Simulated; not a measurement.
# BH₄OPSi: reading failed and doubtful runs

3 inputs were typed for BH₄OPSi. Each is run as it stands; the log then has to tell whether the result can be used.

Program: an electronic-structure code, Gaussian basis. Level of theory: the settings change from run to run. These are calculated values, not measurements.

**1. The molecule**

The geometry comes from an earlier relaxation with PBE0-D4 in a triple-zeta def2 set; it is a stationary point, not always the lowest conformer.

SMILES `B[SiH]1OP1`, 8 atoms, charge 0, spin multiplicity 1.

Atoms are counted from 1 here; the program's logs count them from 0.

Bond lengths: B1–Si2 1.946 Å, B1–H5 1.193 Å, B1–H6 1.194 Å, Si2–O3 1.687 Å, Si2–P4 2.189 Å, Si2–H7 1.480 Å, O3–P4 1.703 Å, P4–H8 1.436 Å. Angles: Si2–B1–H5 118.5°, Si2–B1–H6 121.0°, H5–B1–H6 120.0°, B1–Si2–O3 117.2°, B1–Si2–P4 106.3°, B1–Si2–H7 127.4°, O3–Si2–P4 50.1°, O3–Si2–H7 113.2°, P4–Si2–H7 117.1°, Si2–O3–P4 80.5°, Si2–P4–O3 49.5°, Si2–P4–H8 97.0°, O3–P4–H8 99.0°.

As a file:

```mol
BH4OPSi
  3D, bonds by distance, orders not assigned

  8  8  0  0  0  0  0  0  0  0999 V2000
   -0.6571    1.2011   -0.3008 B   0  0
    0.9075    0.0521   -0.1593 Si  0  0
    1.0309   -0.9150    1.2175 O   0  0
    0.1521   -1.9695    0.2098 P   0  0
   -1.4345    1.2195    0.6045 H   0  0
   -0.9082    1.7772   -1.3164 H   0  0
    2.1801    0.1700   -0.9057 H   0  0
   -1.1787   -1.5926    0.5947 H   0  0
  1  2  8  0
  2  3  8  0
  3  4  8  0
  1  5  8  0
  1  6  8  0
  2  7  8  0
  4  8  8  0
  2  4  8  0
M  END
```

**2. Input 1**

File in.yaml:

```yaml
crystal:
  periodic: [true, true, true]
  atoms:
    - {symbol: B, position_ang: [-0.657061, 1.201100, -0.300797]}
    - {symbol: Si, position_ang: [0.907459, 0.052120, -0.159327]}
    - {symbol: O, position_ang: [1.030862, -0.914972, 1.217456]}
    - {symbol: P, position_ang: [0.152072, -1.969453, 0.209833]}
    - {symbol: H, position_ang: [-1.434486, 1.219544, 0.604505]}
    - {symbol: H, position_ang: [-0.908176, 1.777201, -1.316425]}
    - {symbol: H, position_ang: [2.180128, 0.169955, -0.905703]}
    - {symbol: H, position_ang: [-1.178696, -1.592594, 0.594658]}
basis:
  gaussian: {orbitals: cc-pVTZ-DK}
hamiltonian: {xc: {name: PBE0}}
output: {forces: true}
```

On the command line:

```console
$ dft run in.yaml --threads 2 --pin off --events-out ev --progress --plain --max-ram 4352MiB
```

Output:

```text
Error: YAML parse error: error: line 2 column 3: crystal: missing field `lattice` (a structure is typed as `lattice` and `atoms`, a molecule's as `atoms` in Å alone, or read from a run's directory, `checkpoint`)
 --> <input>:2:3
  |
1 | crystal:
2 |   periodic: [true, true, true]
  |   ^ crystal: missing field `lattice` (a structure is typed as `lattice` and `atoms`, a molecule's as `atoms` in Å alone, or read from a run's directory, `checkpoint`)
3 |   atoms:
4 |     - {symbol: B, position_ang: [-0.657061, 1.201100, -0.300797]}
  |
```

Run time: 0.05 s. Hardware: 2 threads of Arm Neoverse V2, shared host.

What is wrong: Refused before any calculation. The molecule is marked periodic without a cell. Cure: set periodic to false, or give a lattice.

**3. Input 2**

File in.yaml:

```yaml
crystal:
  periodic: [true, true, true]
  atoms:
    - {symbol: B, position_ang: [-0.604535, 1.176210, -0.290547]}
    - {symbol: Si, position_ang: [1.058274, 0.180043, -0.133766]}
    - {symbol: O, position_ang: [1.079773, -1.038291, 1.153405]}
    - {symbol: P, position_ang: [0.088666, -1.907542, 0.191334]}
    - {symbol: H, position_ang: [-1.336695, 1.023069, 0.615517]}
    - {symbol: H, position_ang: [-0.947917, 1.850826, -1.386338]}
    - {symbol: H, position_ang: [2.164533, 0.246885, -0.780235]}
    - {symbol: H, position_ang: [-1.025203, -1.597989, 0.621403]}
basis:
  gaussian: {orbitals: aug-pcseg-2, final_grid: {core_spheres: 20, valence_spheres: 16, degree: 47}}
hamiltonian: {xc: {name: B97M-V}}
output: {forces: true}
```

Launched as before.

Output:

```text
Error: YAML parse error: error: line 2 column 3: crystal: missing field `lattice` (a structure is typed as `lattice` and `atoms`, a molecule's as `atoms` in Å alone, or read from a run's directory, `checkpoint`)
 --> <input>:2:3
  |
1 | crystal:
2 |   periodic: [true, true, true]
  |   ^ crystal: missing field `lattice` (a structure is typed as `lattice` and `atoms`, a molecule's as `atoms` in Å alone, or read from a run's directory, `checkpoint`)
3 |   atoms:
4 |     - {symbol: B, position_ang: [-0.604535, 1.176210, -0.290547]}
  |
```

Wall time 0.05 s (2 threads of Arm Neoverse V2, shared host).

**Diagnosis.** Refused before any calculation. The molecule is marked periodic without a cell. Its coordinates are also moved off the relaxed structure. Fix: set periodic to false, or give a lattice.

**4. Input 3**

File in.yaml:

```yaml
crystal:
  periodic: [false, false, false]
  atoms:
    - {symbol: B, position_ang: [-0.657061, 1.201100, -0.300797]}
    - {symbol: Si, position_ang: [0.907459, 0.052120, -0.159327]}
    - {symbol: O, position_ang: [1.030862, -0.914972, 1.217456]}
    - {symbol: P, position_ang: [0.152072, -1.969453, 0.209833]}
    - {symbol: H, position_ang: [-1.434486, 1.219544, 0.604505]}
    - {symbol: H, position_ang: [-0.908176, 1.777201, -1.316425]}
    - {symbol: H, position_ang: [2.180128, 0.169955, -0.905703]}
    - {symbol: H, position_ang: [-1.178696, -1.592594, 0.594658]}
basis:
  gaussian: {orbitals: def2-TZVPP, final_grid: {core_spheres: 5, valence_spheres: 4, degree: 11}}
total_charge: 1
magnetization: {spin_polarized: true, initial_magnetization: 2}
hamiltonian: {xc: {name: PBE0}, dispersion: d3bj}
accuracy: high
output: {forces: true}
```

Launched as before.

Output:

```text
Error: a molecule whose nuclei and cores have a total charge of 46 cannot have a net charge of 1 together with 2 unpaired electrons
```

Run time: 0.05 s. Hardware: 2 threads of Arm Neoverse V2, shared host.

Diagnosis: The program refused the input. The number of unpaired electrons doesn't fit the electron count. To mend it, make charge and initial_magnetization agree: an even electron count takes an even number of unpaired electrons.

**5. How the tries ended**

```
input               level    ended                                                            cause    time
    1     PBE0/cc-pVTZ-DK  refused                   the molecule is marked periodic without a cell  0.05 s
    2  B97M-V/aug-pcseg-2  refused                   the molecule is marked periodic without a cell  0.05 s
    3     PBE0/def2-TZVPP  refused  the number of unpaired electrons doesn't fit the electron count  0.05 s
```

3 refused. A refusal costs next to no computing time.
